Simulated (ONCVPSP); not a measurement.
# P: generating and testing an ONCV potential

Do these settings give a usable potential? It is generated, then checked for transferability, scattering, ghosts and hardness.

Program: ONCVPSP 4.0.1.1 (patched build). Reference atom: PBE, scalar-relativistic, spherical and spin-unpolarised. All values are calculated.

### 1 Starting point

Typed settings, in words:

| Quantity | Value |
| --- | --- |
| element | phosphorus (P, Z = 15) |
| type | optimised norm-conserving Vanderbilt (ONCV) |
| frozen core | [Ne] |
| valence charge | 5 |
| reference configuration | 3s2 3p3 |
| partial waves | 3s: rc 1.50 bohr, ncon 5, nbas 10, qcut 5.5 1/bohr, 3 projectors, debl 2.4 Ha; 3p: rc 2.05 bohr, ncon 3, nbas 6, qcut 3.3 1/bohr, 2 projectors, debl 3 Ha; d scattering state at 0.02 Ha: rc 2.20 bohr, ncon 4, nbas 7, qcut 5 1/bohr, 2 projectors, debl 1.5 Ha |
| local potential | polynomial inside 1.15 bohr (lpopt 1, dvloc0 4 Ha) |
| core correction | not asked for |

The nodes and maxima of the atom's own shells, from an earlier all-electron run, set the scale for the radii.

All-electron outer shells of the reference configuration (PBE, scalar-relativistic, ld1.x):

```json
{"shell": "2s", "level (eV)": "-173.99", "outermost node (bohr)": "0.14", "outermost maximum (bohr)": "0.42"}
{"shell": "2p", "level (eV)": "-124.49", "outermost node (bohr)": "–", "outermost maximum (bohr)": "0.36"}
{"shell": "3s", "level (eV)": "-13.97", "outermost node (bohr)": "0.65", "outermost maximum (bohr)": "1.58"}
{"shell": "3p", "level (eV)": "-5.51", "outermost node (bohr)": "0.64", "outermost maximum (bohr)": "1.83"}
```

### 2 The generation run

Contents of P.dat:

```
# ATOM AND REFERENCE CONFIGURATION
# atsym  z   nc   nv     iexc    psfile
  P 15.00    3    2        4      upf
#
#   n    l    f
    1    0    2.00
    2    0    2.00
    2    1    6.00
    3    0    2.00
    3    1    3.00
#
# PSEUDOPOTENTIAL AND OPTIMIZATION
# lmax
    2
#
#   l,   rc,      ep,       ncon, nbas, qcut
    0    1.50    0.00    5   10    5.50
    1    2.05    0.00    3    6    3.30
    2    2.20    0.02    4    7    5.00
#
# LOCAL POTENTIAL
# lloc, lpopt,  rc(5),   dvloc0
    4    1    1.15    4.00
#
# VANDERBILT-KLEINMAN-BYLANDER PROJECTORs
# l, nproj, debl
    0    3    2.40
    1    2    3.00
    2    2    1.50
#
# MODEL CORE CHARGE
# icmod, fcfact, rcfact
    0    0.00    0.00
#
# LOG DERIVATIVE ANALYSIS
# epsh1, epsh2, depsh
   -2.00    5.00    0.02
#
# OUTPUT GRID
# rlmax, drl
    6.00    0.01
#
# TEST CONFIGURATIONS
# ncnf
    4
# nvcnf
#   n    l    f
    2
    3    0    2.00
    3    1    2.00
#
    2
    3    0    2.00
    3    1    1.00
#
    2
    3    0    2.00
    3    1    0.00
#
    2
    3    0    1.00
    3    1    3.00
#
```

Command:

```bash
$ oncvpsp.x < P.dat > P.out
```

Output in P.out (without the consistency checks and plot data):

```text
ONCVPSP  (Optimized Norm-Conservinng Vanderbilt PSeudopotential)
scalar-relativistic version 4.0.1.1, modified

#   n    l    f        energy (Ha)
    1    0    2.00    -7.6591891E+01
    2    0    2.00    -6.3940627E+00
    2    1    6.00    -4.5750485E+00
    3    0    2.00    -5.1336413E-01
    3    1    3.00    -2.0237180E-01

Reference configufation results
  iterations    26
  all-electron total energy (Ha)   -3.41902143D+02

Begin loop to  construct optimized pseudo wave functions
and semi-local pseudopoentials for all angular momenta

   Wellstate for l =  0  n =  5
     eigenvalue =   1.8866
     asymptotic potential =   2.3866
     half-point radius =  3.8266

   Wellstate for l =  0  n =  5
     eigenvalue =   4.2866
     asymptotic potential =   4.7866
     half-point radius =  2.6329

Calculating optimized projector #   1

 for l=   0

    Fraction of norm inside rc  0.322490
    Optimizing pswf for qcut=   5.50 a_B^-1,  ecut=  15.12 Ha
    Residual kinetic energy error=  4.24D-05 Ha

    Energy error per electron        Cutoff
         Ha          eV             Ha
         0.01000     0.27211        7.29
         0.00100     0.02721       10.53
         0.00010     0.00272       13.60
         0.00001     0.00027      105.25

Calculating optimized projector #   2

 for l=   0

    Fraction of norm inside rc  0.095233
    Optimizing pswf for qcut=   5.50 a_B^-1,  ecut=  15.12 Ha
    Residual kinetic energy error=  1.35D-03 Ha

    Energy error per electron        Cutoff
         Ha          eV             Ha
         0.01000     0.27211        8.39
         0.00100     0.02721       21.72
         0.00010     0.00272      147.52
         0.00001     0.00027      170.36

Calculating optimized projector #   3

 for l=   0

    Fraction of norm inside rc  0.101682
    Optimizing pswf for qcut=   5.50 a_B^-1,  ecut=  15.12 Ha
    Residual kinetic energy error=  2.28D-03 Ha

    Energy error per electron        Cutoff
         Ha          eV             Ha
         0.01000     0.27211       12.45
         0.00100     0.02721       83.57
         0.00010     0.00272      198.45
         0.00001     0.00027      218.00

   Wellstate for l =  1  n =  5
     eigenvalue =   2.7976
     asymptotic potential =   3.2976
     half-point radius =  3.4144

Calculating optimized projector #   1

 for l=   1

    Fraction of norm inside rc  0.442080
    Optimizing pswf for qcut=   3.30 a_B^-1,  ecut=   5.43 Ha
    Residual kinetic energy error=  1.17D-04 Ha

    Energy error per electron        Cutoff
         Ha          eV             Ha
         0.01000     0.27211        3.01
         0.00100     0.02721        4.34
         0.00010     0.00272        5.61
         0.00001     0.00027       10.81

Calculating optimized projector #   2

 for l=   1

    Fraction of norm inside rc  0.181966
    Optimizing pswf for qcut=   3.30 a_B^-1,  ecut=   5.43 Ha
    Residual kinetic energy error=  3.30D-02 Ha

    Energy error per electron        Cutoff
         Ha          eV             Ha
         0.01000     0.27211        5.96
         0.00100     0.02721        9.00
         0.00010     0.00272       13.98
         0.00001     0.00027       37.29

   Wellstate for l =  2  n =  3
     eigenvalue =   0.0200
     asymptotic potential =   0.5200
     half-point radius = 81.7527

   Wellstate for l =  2  n =  5
     eigenvalue =   1.5200
     asymptotic potential =   2.0200
     half-point radius =  5.0916

Calculating optimized projector #   1

 for l=   2

    Fraction of norm inside rc  0.000423
    Optimizing pswf for qcut=   5.00 a_B^-1,  ecut=  12.50 Ha
    Residual kinetic energy error=  7.36D-05 Ha

    Energy error per electron        Cutoff
         Ha          eV             Ha
         0.01000     0.27211        0.01
         0.00100     0.02721        0.29
         0.00010     0.00272        5.60

Calculating optimized projector #   2

 for l=   2

    Fraction of norm inside rc  0.174203
    Optimizing pswf for qcut=   5.00 a_B^-1,  ecut=  12.50 Ha
    Residual kinetic energy error=  3.04D-03 Ha

    Energy error per electron        Cutoff
         Ha          eV             Ha
         0.01000     0.27211       10.59
         0.00100     0.02721       14.71
         0.00010     0.00272       39.30
         0.00001     0.00027       46.78

Construct Vanderbilt / Kleinmman-Bylander projectors

B matrix Hermiticity error, ll=   0
   1   2   -1.1766E-04
   1   3   -2.8436E-04
   2   3   -1.1524E-04

  Orthonormal projector coefficients -4.6683E+01  6.5365E+00  1.1476E+00

B matrix Hermiticity error, ll=   1
   1   2   -1.0922E-04

  Orthonormal projector coefficients  1.9055E+00  4.2317E-01

B matrix Hermiticity error, ll=   2
   1   2   -1.0630E-06

  Orthonormal projector coefficients -2.0583E+00 -5.7892E-01

Pseudoatom total energy   -6.403032

Diagnostic tests using Vanderbilt-Kleinman-Bylander pseudopotentials
  1 or more projectors used as specified by nproj input data

   l    rcore       rmatch      e in        delta e   norm test  slope test

   0   1.5082044   1.5539967  -0.5133641  -0.0000030   1.0000337   0.9998856
   0   1.5082044   1.5539967   1.8866359   0.0000030   1.0002024   1.0002024
   0   1.5082044   1.5539967   4.2866359   0.0000399   1.0002688   1.0002688

   1   2.0585205   2.1210216  -0.2023718   0.0000048   1.0000222   1.0001067
   1   2.0585205   2.1210216   2.7976282   0.0000873   1.0000972   1.0000972

   2   2.2117242   2.2788769   0.0200000   0.0000017   1.0000172   1.0000172
   2   2.2117242   2.2788769   1.5200000   0.0000016   1.0000949   1.0000949

 Testing for bound ghosts
   n   l    E NL Schr. Eq   E Basis Diag.   E Cutoff

       0                       -5.065957    244.65  WARNING - GHOST(-)
   1   0       -0.513367       -0.503848    244.65

   2   1       -0.202367       -0.197817     36.19

 Testing for highly-localized positive-energy ghosts
       l    <radius>/rc     E Basis Diag.   E Cutoff

       0        0.893593      133.560243    244.65  WARNING - GHOST(+)

Test configuration 0

   n   l     f        eae           eps        diff
   1   0  2.0000  -76.59189075
   2   0  2.0000   -6.39406272
   2   1  6.0000   -4.57504848
   3   0  2.0000   -0.51336413   -0.51336709   -2.95D-06
   3   1  3.0000   -0.20237180   -0.20236698    4.82D-06

    Total energies and differences
      AE_ref= -3.41902143D+02  AE_tst= -3.41902143D+02  dif=  0.00D+00
      PS_ref= -6.40303208D+00  PS_tst= -6.40303208D+00  dif=  1.78D-15
      PSP excitation error= -1.78D-15

Test configuration 1

   n   l     f        eae           eps        diff
   1   0  2.0000  -76.99054902
   2   0  2.0000   -6.78485345
   2   1  6.0000   -4.96658816
   3   0  2.0000   -0.85579034   -0.85576830    2.20D-05
   3   1  2.0000   -0.52239719   -0.52245999   -6.28D-05

    Total energies and differences
      AE_ref= -3.41902143D+02  AE_tst= -3.41544589D+02  dif=  3.58D-01
      PS_ref= -6.40303208D+00  PS_tst= -6.04543001D+00  dif=  3.58D-01
      PSP excitation error= -4.84D-05

Test configuration 2

   n   l     f        eae           eps        diff
   1   0  2.0000  -77.48150135
   2   0  2.0000   -7.25895834
   2   1  6.0000   -5.44219278
   3   0  2.0000   -1.24787342   -1.24754570    3.28D-04
   3   1  1.0000   -0.89209700   -0.89210238   -5.38D-06

    Total energies and differences
      AE_ref= -3.41902143D+02  AE_tst= -3.40840950D+02  dif=  1.06D+00
      PS_ref= -6.40303208D+00  PS_tst= -5.34169200D+00  dif=  1.06D+00
      PSP excitation error= -1.47D-04

Test configuration 3

   n   l     f        eae           eps        diff
   1   0  2.0000  -78.05541584
   2   0  2.0000   -7.80532563
   2   1  6.0000   -5.99094681
   3   0  2.0000   -1.67625132   -1.67455309    1.70D-03

    Total energies and differences
      AE_ref= -3.41902143D+02  AE_tst= -3.39748055D+02  dif=  2.15D+00
      PS_ref= -6.40303208D+00  PS_tst= -4.24903885D+00  dif=  2.15D+00
      PSP excitation error=  9.41D-05

Test configuration 4

   n   l     f        eae           eps        diff
   1   0  2.0000  -77.04632613
   2   0  2.0000   -6.83943225
   2   1  6.0000   -5.02065518
   3   0  1.0000   -0.88118621   -0.88063647    5.50D-04
   3   1  3.0000   -0.54429044   -0.54415534    1.35D-04

    Total energies and differences
      AE_ref= -3.41902143D+02  AE_tst= -3.41209421D+02  dif=  6.93D-01
      PS_ref= -6.40303208D+00  PS_tst= -5.71050067D+00  dif=  6.93D-01
      PSP excitation error=  1.90D-04
```

Run time: 5.5 s. Hardware: 1 thread of Neoverse-N1, shared host.

All-electron and pseudo partial waves u(r) = r·R(r), from the program's wave files:

```tsv
r (bohr)	3p AE	3p PS
0.110	-0.1474	0.0071
0.220	-0.2765	0.0279
0.330	-0.2893	0.0615
0.440	-0.2188	0.1063
0.550	-0.1053	0.1603
0.660	0.0230	0.2208
0.770	0.1498	0.2853
0.880	0.2660	0.3510
0.990	0.3676	0.4153
1.100	0.4535	0.4757
1.210	0.5240	0.5303
1.320	0.5798	0.5775
1.430	0.6217	0.6162
1.540	0.6511	0.6456
1.650	0.6696	0.6658
1.760	0.6788	0.6768
1.870	0.6801	0.6795
1.980	0.6750	0.6749
2.090	0.6647	0.6647
2.200	0.6502	0.6502
2.310	0.6326	0.6325
2.420	0.6125	0.6125
2.530	0.5907	0.5907
2.640	0.5677	0.5677
2.750	0.5439	0.5439
2.860	0.5198	0.5198
```

### 3 The configuration tests of the same run

The tests as a table, with energies relative to 3s2 3p3.

| valence configuration | charge | ΔE all-electron (eV) | error AE − PS (meV) |
| --- | --- | --- | --- |
| 3s2 3p2 | +1 | 9.730 | -1.3 |
| 3s2 3p1 | +2 | 28.877 | -4.0 |
| 3s2 3p0 | +3 | 58.616 | +2.6 |
| 3s1 3p3 | +1 | 18.850 | +5.2 |

### 4 Logarithmic derivatives

Taken from the files of the generation run. The phase is arctan(r·R′/R) of the radial function R, unwrapped, with energies in Ha. A pole is an energy at which the radial function vanishes at the test radius. The pseudo phase is shifted by a multiple of π to meet the all-electron one at the reference energy. Levels narrower than the energy grid can be missing from the poles. The last column is the largest difference on the grid between −0.5 and +0.5 Ha.

| channel | radius (bohr) | reference (Ha) | poles AE | poles PS | window around the reference with phases within 0.05 rad (Ha) | largest difference near zero (rad) |
| --- | --- | --- | --- | --- | --- | --- |
| s | 1.53 | -0.51 | 2.71 | 2.71 | the whole range | 0.000 |
| p | 2.08 | -0.20 | 0.93 | 0.93 | the whole range | 0.000 |
| d | 2.24 | 0.02 | 1.24, 4.89 | 1.24 | the whole range | 0.000 |

Phases (rad) along the scan:

```tsv
E (Ha)	p AE	p PS	d AE	d PS
-1.98	1.185	1.184	1.289	1.289
-1.62	1.102	1.101	1.252	1.252
-1.26	0.952	0.951	1.197	1.197
-0.90	0.621	0.620	1.110	1.110
-0.54	-0.172	-0.173	0.943	0.943
-0.18	-0.966	-0.966	0.528	0.528
0.18	-1.302	-1.302	-0.476	-0.476
0.54	-1.462	-1.463	-1.168	-1.168
0.90	-1.563	-1.564	-1.431	-1.431
1.26	-1.644	-1.645	-1.577	-1.577
1.62	-1.726	-1.727	-1.701	-1.701
1.98	-1.833	-1.834	-1.873	-1.872
2.34	-2.017	-2.018	-2.305	-2.302
2.70	-2.471	-2.471	-3.646	-3.630
3.06	-3.526	-3.527	-4.293	-4.284
3.42	-4.162	-4.165	-4.483	-4.476
3.78	-4.390	-4.394	-4.574	-4.567
4.14	-4.499	-4.504	-4.631	-4.624
4.50	-4.565	-4.570	-4.674	-4.664
4.86	-4.610	-4.617	-4.709	-4.697
```

### 5 Plane-wave cutoff and ghosts

Read off the output, the cutoffs (Ha) at which the residual kinetic energy of the hardest occupied pseudo-wave falls to 1 and 0.1 mHa per electron: 11 Ha and 14 Ha.

The program's own ghost test: GHOST(-) flagged for s at -137.9 eV; GHOST(+) flagged for s at 3634.4 eV.

Cutoff (Ha) at which the first wave of each channel reaches a given error (Ha per electron):

```tsv
error	s	p	d
1.0e-02	7.3	3.0	0.0
3.2e-03	9.0	3.6	0.1
1.0e-03	10.5	4.3	0.3
3.2e-04	11.9	5.0	1.5
1.0e-04	13.6	5.6	5.6
3.2e-05	28.5	7.4	95.2
```

### 6 Results

```
                                                quantity                  value
  cutoffs for 1 and 0.1 mHa per electron, occupied waves        11 Ha and 14 Ha
                                            bound ghosts        s at -137.85 eV
                                          GHOST(+) flags           s at 3634 eV
                            largest test error (AE − PS)  +5.2 meV, for 3s1 3p3
largest phase difference near zero energy, channels read              0.000 rad
```

A bound ghost (s) makes it unfit for use: electrons can fall into a state that the atom doesn't have. By total energies transferability is good: the largest error is 5.2 meV on 18.8 eV, for 3s1 3p3. Atomic tests can pass in spite of a ghost, since they solve only for the levels asked. The potential is soft on the atom at that tolerance: the looser tolerance needs 11 Ha. At the looser tolerance the 3s wave is the slowest; 3p needs 4 Ha. Near zero energy the phases of the channels with partial waves agree within 0.001 rad. The program also flags highly localised states, GHOST(+) (s).
